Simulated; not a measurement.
**ZnRe: candidate structures**

Aim: relax 2 candidate structures of ZnRe by the same steps and rank them by energy.

Computed with an electronic-structure code (DFT PBE, scalar-relativistic, plane waves, PAW, unless a step's input says otherwise).

### Step 1. The starting structure

Symmetry: R-3m, No. 166, trigonal system. Conventional cell: a = 2.759 Å, b = 2.759 Å, c = 13.184 Å, α = 90.00°, β = 90.00°, γ = 120.00°. Around Zn (site symmetry -3m) lie 6 Re at 2.71 Å and 6 Zn at 2.76 Å. Re (site symmetry -3m) is surrounded by 6 Zn at 2.71 Å and 6 Re at 2.76 Å.

As a file:

```
CELL_PARAMETERS angstrom
1.37971 0.79657 4.39462
-1.37971 0.79657 4.39462
0.00000 -1.59315 4.39462
ATOMIC_POSITIONS crystal
Zn 0.00000 0.00000 0.00000
Re 0.50000 0.50000 0.50000
```

This is candidate A: CuPt (L1_1) type (R-3m, No. 166).

### Step 2. Quick check of gap, pressure and forces (candidate A)

Input file input.yaml:

```yaml
crystal:
  lattice:
    - [1.3797075835, 0.7965745447, 4.3946241548]
    - [-1.3797075835, 0.7965745447, 4.3946241548]
    - [0.0, -1.5931490894, 4.3946241548]
  atoms:
    - { symbol: Zn, position: [0.0, 0.0, 0.0] }
    - { symbol: Re, position: [0.5, 0.5, 0.5] }
basis:
  ecutwfc: 420
kpoints:
  mp_grid: { grid: [6, 6, 6] }
hamiltonian:
  xc: pbe
scf:
  occupations: { method: gaussian, width: 0.1 }
  lower_state_search: "off"
output:
  forces: true
  stress: true
  eigenvalues: true
```

Launch:

```sh
$ dft run input.yaml --threads 1 --pin off --max-ram 2560MiB --backend cpu --events-out ev --progress --plain --runs-dir out
```

Standard output, shortened:

```text
Warning: RAYON_NUM_THREADS=1 ignored (pool sized by the plan → 1); use --threads N
[...]
Pseudopotentials: kind: paw
Pseudopotential: Zn, paw, valence charge 12, recommended cutoff 420 eV (normal), Zn.paw
Pseudopotential: Re, paw, valence charge 15, recommended cutoff 420 eV (normal), Re.paw
Functional definition: PBE
[...]
Crystal: 2 atoms, lattice volume = 28.979 Å³
Basis set: ecut = 420 eV, 555 PW (Γ), FFT grids on a1−a3, a2−a3, a3, exchange–correlation on 40×40×64 points (8 copies of the dense FFT grid, shifted against one another)
Bands: 18, of which v1, the nominal top of the filled ones, is band 14 counted from 1 (13 counted from 0)
Symmetry: 12 space group operations
[...]
SCF converged after 7 iterations
Free energy (F): -14186.561330 eV
[...]
E sigma→0 (E₀):  -14186.555981 eV
Entropy (-TS):   -0.010697 eV (-5.349 meV/atom)
Fermi energy:    17.845780 eV
[...]
--- Forces (eV/Å), atoms counted from 1 ---
  atom   1  Zn    -0.00000000     0.00000000     0.00000000
  atom   2  Re    -0.00000000     0.00000000     0.00000000
[...]
--- Stress (GPa, compression-positive) ---
       -0.884321      -0.000000       0.000000
       -0.000000      -0.884321       0.000000
        0.000000       0.000000       6.242740
  P = ⅓ Tr σ = 1.4914 GPa (14.914 kbar)
--- Band table (eV; the first three rows and the last of 32) ---
  k-point 0: bands = ["-61.9564", "-23.9710", "-23.3366", "-23.3366", "7.6435", "10.0527", "10.6432", "10.6432", "11.0054", "11.0054", "13.1726", "16.6721", "16.9182", "16.9182", "19.7746", "19.7746", "23.4251", "31.7238"]
[...]
```

Wall time 1.3 s (1 thread of Arm Neoverse V1, shared host); peak memory 0.29 GiB.

The probe gives pressure 1.5 GPa, largest force 0.00 eV/Å, gap on this mesh none (metal). By this gap the next run takes a mesh of 24×24×24.

### Step 3. Full relaxation (candidate A)

Edit input.yaml of step 2 so:

```diff
@@ -11,3 +11,3 @@
 kpoints:
-  mp_grid: { grid: [6, 6, 6] }
+  mp_grid: { grid: [24, 24, 24] }
 hamiltonian:
@@ -16,3 +16,2 @@
   occupations: { method: gaussian, width: 0.1 }
-  lower_state_search: "off"
 output:
@@ -21 +20,6 @@
   eigenvalues: true
+relax:
+  adjacent_minimum: "off"
+  f_tol: 0.01
+  max_steps: 80
+  cell: { stress_tol: 0.05 }
```

Launch:

```sh
$ dft run input.yaml --threads 1 --pin off --max-ram 2560MiB --backend cpu --events-out ev --progress --plain --runs-dir out
```

Standard output:

```text
Warning: RAYON_NUM_THREADS=1 ignored (pool sized by the plan → 1); use --threads N
basis.fft_grid_basis auto: the FFT boxes are laid along the combinations [[1, 0, -1], [0, 1, -1], [0, 0, 1]] of the cell's own vectors, 2.759, 2.759 and 4.674 Å long. The dense box has 20×20×32 points. Along the cell's own vectors, as sized, it would have 32×32×32, 2.56 times as many. Of the 12 symmetry operations that the crystal satisfies within crystal.symmetry.tolerance (time reversal apart; of a slab, those that keep its plane) the dense box along the cell's own vectors carries 12, and the one as laid loses 8 of those. basis.fft_grid_basis: typed keeps the cell's own vectors: state it where this run's energies or levels are differenced outside the engine with another run's, or held beside a run that keeps those vectors.
Engine: dft, aarch64-unknown-linux-gnu
[... 4 set-up lines as earlier in the session ...]
  parameter kappa = 0.804
  parameter beta = 0.06672455060314922
  exchange = pbe_x(kappa = kappa, mu = beta*pi^2/3)
  correlation = pbe_c(beta = beta)
Crystal: 2 atoms, lattice volume = 28.979 Å³
Basis set: ecut = 420 eV, 555 PW (Γ), FFT grids on a1−a3, a2−a3, a3, exchange–correlation on 40×40×64 points (8 copies of the dense FFT grid, shifted against one another)
Bands: 18, of which v1, the nominal top of the filled ones, is band 14 counted from 1 (13 counted from 0)
[... 1 set-up line as earlier in the session ...]
Space group: R-3m (ITA 166), of the structure as read, at distance tolerance 3.1e-5 Å
k-points: 1313 of 13824
Non-local potential: Zn, projectors of the file, l = 0: 2, l = 1: 2, l = 2: 3, l = 3: 1
Non-local potential: Re, projectors of the file, l = 0: 3, l = 1: 2, l = 2: 2, l = 3: 1
PAW form: soft (Blöchl's): semilocal exchange-correlation on the pseudo side does not see the compensation charge
PAW one-centre angular grid: Zn, 590 points (default); XC on 64 Gauss nodes
PAW one-centre angular grid: Re, 590 points (default); XC on 64 Gauss nodes
Initial density: superposition of atomic densities (neutral atoms: chi_scale 0, normalization atom), corrected by the library's trained network
Initial wavefunctions: pseudopotential atomic-orbital guess
Functional: x = pbe(κ = 0.804, μ = 0.2195149727645171), c = pbe(β = 0.06672455060314922)
SCF iter   1: F=—  HF=-14186.570065 eV  |F-HF|=—  |Δ(HF+E_count)|=         —  Δρ=7.03e-3  dr2=2.41e-2  ethr=1.77e-3  ⟨swp⟩=5.0  Hψ=113780  notcnv=0
preconditioner: auto → none  [metal: Δε(μ)=0.002 eV  Ē_g=10.215 eV  σ=0.100 eV  W_gap=0.01  n_scr=8 (ndim 8)  ℏωp=30.1 eV  f_vac=0.000  D(μ)=1.29/eV (n_scr^D=14)  sad-step TF]
SCF iter   2: F=—  HF=-14186.567485 eV  |F-HF|=—  |Δ(HF+E_count)|=   2.58e-3  Δρ=4.37e-3  dr2=1.40e-2  ethr=8.94e-5  ⟨swp⟩=1.0  Hψ=34139  notcnv=0
SCF iter   3: F=—  HF=-14186.564753 eV  |F-HF|=—  |Δ(HF+E_count)|=   2.73e-3  Δρ=2.06e-3  dr2=1.06e-3  ethr=5.20e-5  ⟨swp⟩=2.5  Hψ=33087  notcnv=0
SCF iter   4: F=—  HF=-14186.564329 eV  |F-HF|=—  |Δ(HF+E_count)|=   4.23e-4  Δρ=5.11e-4  dr2=4.10e-5  ethr=3.94e-6  ⟨swp⟩=2.0  Hψ=34164  notcnv=0
SCF iter   5: F=—  HF=-14186.564313 eV  |F-HF|=—  |Δ(HF+E_count)|=   1.66e-5  Δρ=8.22e-5  dr2=7.36e-7  ethr=1.52e-7  ⟨swp⟩=2.0  Hψ=34104  notcnv=0
SCF iter   6: F=—  HF=-14186.564314 eV  |F-HF|=—  |Δ(HF+E_count)|=   1.13e-6  Δρ=1.79e-5  dr2=3.69e-8  ethr=3.70e-10  ⟨swp⟩=6.3  Hψ=108959  notcnv=0
SCF iter   7: F=-14186.564314 eV  HF=-14186.564314 eV  |F-HF|=6.66e-9  |Δ(HF+E_count)|=   5.13e-8  Δρ=4.98e-6  dr2=7.22e-9  ethr=1.37e-10  ⟨swp⟩=4.0  Hψ=75792  notcnv=0
SCF 1 converged in 7 iterations: F = -14186.564314 eV  dr2 = 7.22e-9
relax step   1: F+E_penalty+E_count = -14186.56431406 eV  Δ(F+E_penalty+E_count) = +0.000e0 eV  max|allowed force component| = 1.870e-29 eV/Å  Δτ_max = 0.0000 Å  P = +1.290 GPa  Ω = 28.979 Å³  (7 SCF iters, dr2 threshold 1.00e-7 eV, accepted)
Crystal: 2 atoms, lattice volume = 29.217 Å³
Initial density: handed on by an earlier stage of this run
Initial wavefunctions: those handed on with the density
iter 1 solved again at ethr=8.50e-6 eV; its pass at ethr=3.10e-3 eV (dr2=2.29e-3 eV) is discarded
SCF iter   1: F=—  HF=-14186.576352 eV  |F-HF|=—  |Δ(HF+E_count)|=         —  Δρ=3.36e-3  dr2=2.45e-3  ethr=8.50e-6  ⟨swp⟩=2.1  Hψ=149790  notcnv=0
preconditioner: auto → none  [metal: Δε(μ)=0.000 eV  Ē_g=10.116 eV  σ=0.100 eV  W_gap=0.00  n_scr=8 (ndim 8)  ℏωp=29.9 eV  f_vac=0.000  D(μ)=1.38/eV (n_scr^D=16)]
SCF iter   2: F=—  HF=-14186.575768 eV  |F-HF|=—  |Δ(HF+E_count)|=   5.83e-4  Δρ=8.61e-4  dr2=1.05e-4  ethr=8.50e-6  ⟨swp⟩=2.1  Hψ=32909  notcnv=0
SCF iter   3: F=—  HF=-14186.575736 eV  |F-HF|=—  |Δ(HF+E_count)|=   3.27e-5  Δρ=5.50e-4  dr2=4.18e-5  ethr=3.90e-7  ⟨swp⟩=2.1  Hψ=35956  notcnv=0
SCF iter   4: F=—  HF=-14186.575731 eV  |F-HF|=—  |Δ(HF+E_count)|=   4.43e-6  Δρ=9.43e-5  dr2=7.62e-7  ethr=1.55e-7  ⟨swp⟩=2.1  Hψ=31254  notcnv=0
iter 5 did not close the SCF: its close was put off for the readings that it lacked (scf_convergence_deferred on its scf_iter line)
SCF iter   5: F=-14186.575732 eV  HF=-14186.575732 eV  |F-HF|=1.84e-8  |Δ(HF+E_count)|=   5.07e-7  Δρ=2.22e-5  dr2=5.52e-8  ethr=2.82e-9  ⟨swp⟩=2.1  Hψ=40175  notcnv=0
SCF iter   6: F=-14186.575732 eV  HF=-14186.575732 eV  |F-HF|=9.93e-10  |Δ(HF+E_count)|=   2.93e-8  Δρ=5.68e-6  dr2=3.24e-9  ethr=2.04e-10  ⟨swp⟩=2.6  Hψ=86558  notcnv=0
SCF 2 converged in 6 iterations: F = -14186.575732 eV  dr2 = 3.24e-9
relax step   2: F+E_penalty+E_count = -14186.57573179 eV  Δ(F+E_penalty+E_count) = -1.142e-2 eV  max|allowed force component| = 1.178e-28 eV/Å  Δτ_max = 0.0000 Å  P = +0.288 GPa  Ω = 29.217 Å³  energy of the carried Pulay correction = -2.258e-4 eV  (6 SCF iters, dr2 threshold 2.00e-7 eV, accepted)
Crystal: 2 atoms, lattice volume = 29.267 Å³
iter 1 solved again at ethr=6.90e-8 eV; its pass at ethr=3.10e-3 eV (dr2=1.86e-5 eV) is discarded
SCF iter   1: F=—  HF=-14186.576421 eV  |F-HF|=—  |Δ(HF+E_count)|=         —  Δρ=5.16e-4  dr2=6.61e-5  ethr=6.90e-8  ⟨swp⟩=3.0  Hψ=150184  notcnv=0
eigensolver tolerance schedule calibrated: the retry pair's looser diagonalisation under-reported the residual by θ = 0.72 (0.15/decade); ethr = c·dr2/N_el runs at the constant in force after the calibration composes with the one it found (an armed cap, an earlier calibration), c = 4.2e-2
preconditioner: auto → none  [metal: Δε(μ)=0.004 eV  Ē_g=10.071 eV  σ=0.100 eV  W_gap=0.02  n_scr=8 (ndim 8)  ℏωp=29.9 eV  f_vac=0.000  D(μ)=1.39/eV (n_scr^D=16)]
SCF iter   2: F=—  HF=-14186.576411 eV  |F-HF|=—  |Δ(HF+E_count)|=   9.40e-6  Δρ=1.75e-4  dr2=4.83e-6  ethr=6.90e-8  ⟨swp⟩=2.0  Hψ=40086  notcnv=0
SCF iter   3: F=—  HF=-14186.576411 eV  |F-HF|=—  |Δ(HF+E_count)|=   7.12e-8  Δρ=6.41e-5  dr2=4.32e-7  ethr=7.51e-9  ⟨swp⟩=2.0  Hψ=34777  notcnv=0
iter 4 did not close the SCF: its close was put off for the readings that it lacked (scf_convergence_deferred on its scf_iter line)
SCF iter   4: F=-14186.576411 eV  HF=-14186.576412 eV  |F-HF|=5.65e-8  |Δ(HF+E_count)|=   1.22e-7  Δρ=1.67e-5  dr2=3.99e-8  ethr=6.72e-10  ⟨swp⟩=2.0  Hψ=38890  notcnv=0
iter 5 did not close the SCF: its close was put off for the readings that it lacked (scf_convergence_deferred on its scf_iter line)
SCF iter   5: F=-14186.576412 eV  HF=-14186.576412 eV  |F-HF|=4.91e-10  |Δ(HF+E_count)|=   9.52e-9  Δρ=5.59e-6  dr2=2.94e-9  ethr=6.21e-11  ⟨swp⟩=2.0  Hψ=35797  notcnv=0
SCF iter   6: F=-14186.576412 eV  HF=-14186.576412 eV  |F-HF|=5.82e-11  |Δ(HF+E_count)|=   1.06e-9  Δρ=1.17e-6  dr2=9.97e-11  ethr=4.57e-12  ⟨swp⟩=2.0  Hψ=68377  notcnv=0
SCF 3 converged in 6 iterations: F = -14186.576412 eV  dr2 = 9.97e-11
relax step   3: F+E_penalty+E_count = -14186.57641154 eV  Δ(F+E_penalty+E_count) = -6.797e-4 eV  max|allowed force component| = 2.104e-30 eV/Å  Δτ_max = 0.0000 Å  P = -0.284 GPa  Ω = 29.267 Å³  energy of the carried Pulay correction = -2.756e-4 eV  (6 SCF iters, dr2 threshold 2.00e-7 eV, accepted)
Crystal: 2 atoms, lattice volume = 29.223 Å³
iter 1 solved again at ethr=4.81e-8 eV; its pass at ethr=3.10e-3 eV (dr2=1.30e-5 eV) is discarded
SCF iter   1: F=—  HF=-14186.576482 eV  |F-HF|=—  |Δ(HF+E_count)|=         —  Δρ=1.82e-4  dr2=1.22e-5  ethr=4.81e-8  ⟨swp⟩=2.0  Hψ=127514  notcnv=0
preconditioner: auto → none  [metal: Δε(μ)=0.002 eV  Ē_g=10.082 eV  σ=0.100 eV  W_gap=0.01  n_scr=8 (ndim 8)  ℏωp=29.9 eV  f_vac=0.000  D(μ)=1.40/eV (n_scr^D=16)]
SCF iter   2: F=—  HF=-14186.576487 eV  |F-HF|=—  |Δ(HF+E_count)|=   5.49e-6  Δρ=2.50e-5  dr2=6.76e-8  ethr=4.52e-8  ⟨swp⟩=2.0  Hψ=33078  notcnv=0
iter 3 did not close the SCF: its close was put off for the readings that it lacked (scf_convergence_deferred on its scf_iter line)
SCF iter   3: F=-14186.576487 eV  HF=-14186.576487 eV  |F-HF|=4.30e-8  |Δ(HF+E_count)|=   1.72e-7  Δρ=2.30e-5  dr2=8.14e-8  ethr=2.50e-10  ⟨swp⟩=2.0  Hψ=36119  notcnv=0
iter 4 did not close the SCF: its close was put off for the readings that it lacked (scf_convergence_deferred on its scf_iter line)
SCF iter   4: F=-14186.576487 eV  HF=-14186.576487 eV  |F-HF|=7.06e-9  |Δ(HF+E_count)|=   1.72e-8  Δρ=5.65e-6  dr2=8.04e-9  ethr=2.50e-10  ⟨swp⟩=2.0  Hψ=30318  notcnv=0
iter 5 did not close the SCF: its close was put off for the readings that it lacked (scf_convergence_deferred on its scf_iter line)
SCF iter   5: F=-14186.576487 eV  HF=-14186.576487 eV  |F-HF|=2.55e-11  |Δ(HF+E_count)|=   2.78e-9  Δρ=1.62e-6  dr2=3.46e-10  ethr=2.98e-11  ⟨swp⟩=2.1  Hψ=31491  notcnv=0
SCF iter   6: F=-14186.576487 eV  HF=-14186.576487 eV  |F-HF|=3.64e-12  |Δ(HF+E_count)|=  1.53e-10  Δρ=2.15e-7  dr2=8.01e-12  ethr=1.28e-12  ⟨swp⟩=1.3  Hψ=66117  notcnv=0
SCF 4 converged in 6 iterations: F = -14186.576487 eV  dr2 = 8.01e-12
relax step   4: F+E_penalty+E_count = -14186.57648714 eV  Δ(F+E_penalty+E_count) = -7.560e-5 eV  max|allowed force component| = 6.521e-29 eV/Å  Δτ_max = 0.0000 Å  P = +0.043 GPa  Ω = 29.223 Å³  energy of the carried Pulay correction = -2.328e-4 eV  (6 SCF iters, dr2 threshold 2.00e-7 eV, accepted)
Crystal: 2 atoms, lattice volume = 29.229 Å³
iter 1 solved again at ethr=1.18e-9 eV; its pass at ethr=3.10e-3 eV (dr2=3.19e-7 eV) is discarded
SCF iter   1: F=—  HF=-14186.576474 eV  |F-HF|=—  |Δ(HF+E_count)|=         —  Δρ=2.94e-5  dr2=2.85e-7  ethr=1.18e-9  ⟨swp⟩=2.2  Hψ=127343  notcnv=0
preconditioner: auto → none  [metal: Δε(μ)=0.001 eV  Ē_g=10.082 eV  σ=0.100 eV  W_gap=0.01  n_scr=8 (ndim 8)  ℏωp=29.9 eV  f_vac=0.000  D(μ)=1.40/eV (n_scr^D=16)]
SCF iter   2: F=—  HF=-14186.576482 eV  |F-HF|=—  |Δ(HF+E_count)|=   8.12e-6  Δρ=4.19e-6  dr2=2.15e-9  ethr=1.06e-9  ⟨swp⟩=2.0  Hψ=33531  notcnv=0
iter 3 did not close the SCF: its close was put off for the readings that it lacked (scf_convergence_deferred on its scf_iter line)
SCF iter   3: F=-14186.576482 eV  HF=-14186.576482 eV  |F-HF|=1.44e-9  |Δ(HF+E_count)|=   5.12e-9  Δρ=4.02e-6  dr2=2.50e-9  ethr=7.97e-12  ⟨swp⟩=2.0  Hψ=36131  notcnv=0
iter 4 did not close the SCF: its close was put off for the readings that it lacked (scf_convergence_deferred on its scf_iter line)
SCF iter   4: F=-14186.576482 eV  HF=-14186.576482 eV  |F-HF|=3.24e-10  |Δ(HF+E_count)|=  5.44e-10  Δρ=1.18e-6  dr2=4.21e-10  ethr=7.97e-12  ⟨swp⟩=2.0  Hψ=29520  notcnv=0
iter 5 did not close the SCF: its close was put off for the readings that it lacked (scf_convergence_deferred on its scf_iter line)
SCF iter   5: F=-14186.576482 eV  HF=-14186.576482 eV  |F-HF|=0.00e0  |Δ(HF+E_count)|=  1.11e-10  Δρ=3.22e-7  dr2=1.83e-11  ethr=1.56e-12  ⟨swp⟩=2.1  Hψ=35490  notcnv=0
SCF iter   6: F=-14186.576482 eV  HF=-14186.576482 eV  |F-HF|=3.64e-12  |Δ(HF+E_count)|=  1.82e-12  Δρ=5.75e-8  dr2=5.58e-13  ethr=1.00e-12  ⟨swp⟩=2.0  Hψ=59818  notcnv=0
SCF 5 converged in 6 iterations: F = -14186.576482 eV  dr2 = 5.58e-13
relax step   5: F+E_penalty+E_count = -14186.57648217 eV  Δ(F+E_penalty+E_count) = +4.969e-6 eV  max|allowed force component| = 5.785e-29 eV/Å  Δτ_max = 0.0000 Å  P = -0.000 GPa  Ω = 29.229 Å³  energy of the carried Pulay correction = -2.387e-4 eV  (6 SCF iters, dr2 threshold 8.18e-9 eV, accepted)
Initial wavefunctions: pseudopotential atomic-orbital guess (no wavefunctions were taken with the density)
iter 1 solved again at ethr=4.70e-8 eV; its pass at ethr=3.10e-3 eV (dr2=1.27e-5 eV) is discarded
SCF iter   1: F=—  HF=-14186.576689 eV  |F-HF|=—  |Δ(HF+E_count)|=         —  Δρ=2.47e-4  dr2=4.91e-7  ethr=4.70e-8  ⟨swp⟩=2.5  Hψ=168674  notcnv=0
SCF iter   2: F=—  HF=-14186.576728 eV  |F-HF|=—  |Δ(HF+E_count)|=   3.84e-5  Δρ=1.24e-4  dr2=1.41e-7  ethr=1.82e-9  ⟨swp⟩=2.6  Hψ=35178  notcnv=0
SCF iter   3: F=—  HF=-14186.576737 eV  |F-HF|=—  |Δ(HF+E_count)|=   9.49e-6  Δρ=1.72e-5  dr2=2.69e-8  ethr=5.23e-10  ⟨swp⟩=2.0  Hψ=30750  notcnv=0
SCF iter   4: F=—  HF=-14186.576737 eV  |F-HF|=—  |Δ(HF+E_count)|=   7.54e-8  Δρ=2.71e-6  dr2=1.38e-10  ethr=9.95e-11  ⟨swp⟩=2.0  Hψ=33318  notcnv=0
iter 5 did not close the SCF: its close was put off for the readings that it lacked (scf_convergence_deferred on its scf_iter line)
SCF iter   5: F=-14186.576737 eV  HF=-14186.576737 eV  |F-HF|=8.55e-11  |Δ(HF+E_count)|=   4.09e-9  Δρ=4.34e-7  dr2=6.64e-12  ethr=1.00e-12  ⟨swp⟩=1.6  Hψ=25598  notcnv=0
SCF iter   6: F=-14186.576737 eV  HF=-14186.576737 eV  |F-HF|=3.64e-12  |Δ(HF+E_count)|=  8.73e-11  Δρ=3.27e-8  dr2=2.58e-13  ethr=1.00e-12  ⟨swp⟩=4.0  Hψ=103521  notcnv=0
SCF 6 converged in 6 iterations: F = -14186.576737 eV  dr2 = 2.58e-13
relax step   6: F+E_penalty+E_count = -14186.57673727 eV  Δ(F+E_penalty+E_count) = -2.551e-4 eV  max|allowed force component| = 1.683e-29 eV/Å  Δτ_max = 0.0000 Å  P = +0.000 GPa  Ω = 29.229 Å³  stress off target by 1.05e-2 GPa  SCF on the basis re-selected at this cell (its energy is not comparable with the rows above)  (6 SCF iters)
basis re-selected at this cell: Δ(F+E_penalty+E_count) = -2.551e-4 eV, ΔP = +0.000 GPa vs the last step (what re-selecting the basis moved, of the pressure what is left beyond the Pulay correction that the steps carried, after the strain that the cell walked since its last selection, with what the two solves' SCF thresholds leave and, on support functions, any second-order correction that the steps lacked; it is no measure of the basis error at this ecutwfc). This SCF's stress stands 1.05e-2 GPa from its target on what of the cell is left free (relax.cell.stress_tol is 5.00e-2 GPa) and its largest allowed force component is 1.68e-29 eV/Å (relax.f_tol is 1.00e-2 eV/Å): within both
SCF converged after 6 iterations
Free energy (F): -14186.576737 eV
Harris-Foulkes:  -14186.576737 eV  (|F-HF|=3.64e-12)
Internal energy: -14186.569759 eV  (E = F + TS)
E sigma→0 (E₀):  -14186.573248 eV
Entropy (-TS):   -0.006978 eV (-3.489 meV/atom)
Fermi energy:    17.870346 eV
--- Per-component energies (eV) ---
  E_band       = -32.033204
  E_kinetic    = 670.486946
  E_local      = -2282.456393  (includes V_loc(G=0)·N_el)
  E_nonlocal   = 659.337169
  E_hartree    = 905.186834
  E_xc         = -541.374292
  E_vxc        = -356.357885  (∫ρ·V_xc dr)
  E_paw        = -10482.936818  (= ΣΔE_a)
  E_vpaw       = -533.416280  (= ΣTr[D̂ρ^β])
  E_aug_tail   = -0.000424  (compensation charges beyond the density's cutoff)
  E_ewald      = -3114.812781
  E_smearing   = -0.006978  (= −TS)
  E_closure    = 0.000000  (closes the sum)
  Σ components = -14186.576737   (vs F -14186.576737, Δ=0.00e0)
--- Forces (eV/Å), atoms counted from 1 ---
  atom   1  Zn     0.00000000     0.00000000     0.00000000
  atom   2  Re     0.00000000    -0.00000000     0.00000000
  max |Σ_I F_I| component: 3.37e-29 eV/Å
--- Stress (GPa, compression-positive) ---
       -0.004682       0.000000       0.000000
        0.000000      -0.004682       0.000000
        0.000000       0.000000       0.010478
  P = ⅓ Tr σ = 0.0004 GPa (0.004 kbar)
--- Band table (eV; the first three rows and the last of 1313) ---
  k-point 0: bands = ["-62.1650", "-24.1647", "-23.5218", "-23.5218", "7.5284", "9.9060", "10.5042", "10.5042", "10.8967", "10.8967", "12.8308", "16.2784", "16.6967", "16.6967", "19.6685", "19.6685", "22.7073", "31.6774"]
  k-point 1: bands = ["-62.1636", "-24.1624", "-23.5388", "-23.5258", "7.5881", "9.9272", "10.4981", "10.5148", "10.8841", "10.8958", "12.8794", "16.1913", "16.6435", "16.7604", "19.6399", "19.7530", "22.7216", "31.8153"]
  k-point 2: bands = ["-62.1596", "-24.1556", "-23.5882", "-23.5372", "7.7647", "9.9866", "10.4812", "10.5459", "10.8474", "10.8930", "13.0231", "15.9657", "16.4878", "16.9501", "19.5570", "19.9770", "22.7726", "31.9970"]
  k-point 1312: bands = ["-62.1649", "-24.1690", "-23.5220", "-23.5220", "9.3006", "9.7695", "10.5260", "10.5260", "10.7853", "10.9460", "10.9460", "14.7109", "16.6011", "16.6011", "19.5391", "19.5391", "27.2747", "31.9146"]
--- Relaxed structure (5 steps of the walk, 5 accepted, 1 SCFs on fresh bases) ---
  F+E_penalty+E_count = -14186.57673727 eV   max|allowed force component| = 1.683e-29 eV/Å   (the final SCF, on the basis selected at the relaxed cell)
  cell:  # Å, volume = 29.2287 Å³
    - [1.3715102610612702, 0.7918418184200582, 4.485609365152435]
    - [-1.3715102610612702, 0.7918418184200582, 4.485609365152435]
    - [-3.841610920715843e-33, -1.5836836368401164, 4.485609365152435]
  atoms:
    - { symbol: Zn, position: [1.2395174507587523e-33, -1.253831209152894e-33, 7.217603034568948e-35] }
    - { symbol: Re, position: [0.5, 0.5, 0.5] }
```

Wall time 4.1 min (1 thread of Arm Neoverse V1, shared host); peak memory 0.87 GiB.

The steps of the relaxation:

| step | energy from step 1 (eV/cell) | largest force component (eV/Å) | pressure (GPa) | volume (Å³) |
| --- | --- | --- | --- | --- |
| 1 | 0.0000 | 0.0000 | 1.29 | 28.98 |
| 2 | -0.0114 | 0.0000 | 0.29 | 29.22 |
| 3 | -0.0121 | 0.0000 | -0.28 | 29.27 |
| 4 | -0.0122 | 0.0000 | 0.04 | 29.22 |
| 5 | -0.0122 | 0.0000 | 0.00 | 29.23 |
| 6 | -0.0124 | 0.0000 | 0.00 | 29.23 |

Step 1 is the start. Step 6 repeats the geometry before it on a plane-wave basis chosen anew for that cell, so its energy need not be comparable with the rows above.

Lengths and angles in the start's conventional setting:

|  | before | after | change |
| --- | --- | --- | --- |
| a (Å) | 2.759 | 2.743 | -0.6 % |
| b (Å) | 2.759 | 2.743 | -0.6 % |
| c (Å) | 13.184 | 13.457 | +2.1 % |
| volume (Å³/atom) | 14.49 | 14.61 | +0.9 % |
| shortest distance (Å) | 2.714 | 2.743 | +1.1 % |
| space group (0.01 Å) | R-3m | R-3m | same |

The run keeps the 12 symmetry operations of the start, so it could not have lowered the symmetry.

### Step 4. Candidate B: AuCd (B19) type (Pmma, No. 51)

It takes space group Pmma (No. 51, orthorhombic). Conventional cell: a = 4.435 Å, b = 2.935 Å, c = 4.528 Å, α = 90.00°, β = 90.00°, γ = 90.00°. Zn (site symmetry mm2) has 8 Re at 2.69 to 2.72 Å and 4 Zn at 2.79 to 2.94 Å as nearest neighbours. Re (site symmetry mm2) has 8 Zn at 2.69 to 2.72 Å and 4 Re at 2.80 to 2.94 Å as nearest neighbours.

```cif
data_structure
_symmetry_space_group_name_H-M 'P 1'
_symmetry_Int_Tables_number 1
_cell_length_a 4.4352
_cell_length_b 2.9351
_cell_length_c 4.5284
_cell_angle_alpha 90.000
_cell_angle_beta 90.000
_cell_angle_gamma 90.000
_cell_volume 58.95
loop_
_atom_site_label
_atom_site_type_symbol
_atom_site_fract_x
_atom_site_fract_y
_atom_site_fract_z
_atom_site_occupancy
Zn1 Zn 0.75000 0.00000 0.68700 1
Zn2 Zn 0.25000 0.00000 0.31300 1
Re1 Re 0.75000 0.50000 0.18800 1
Re2 Re 0.25000 0.50000 0.81200 1
```

[end of part 1 of 3]
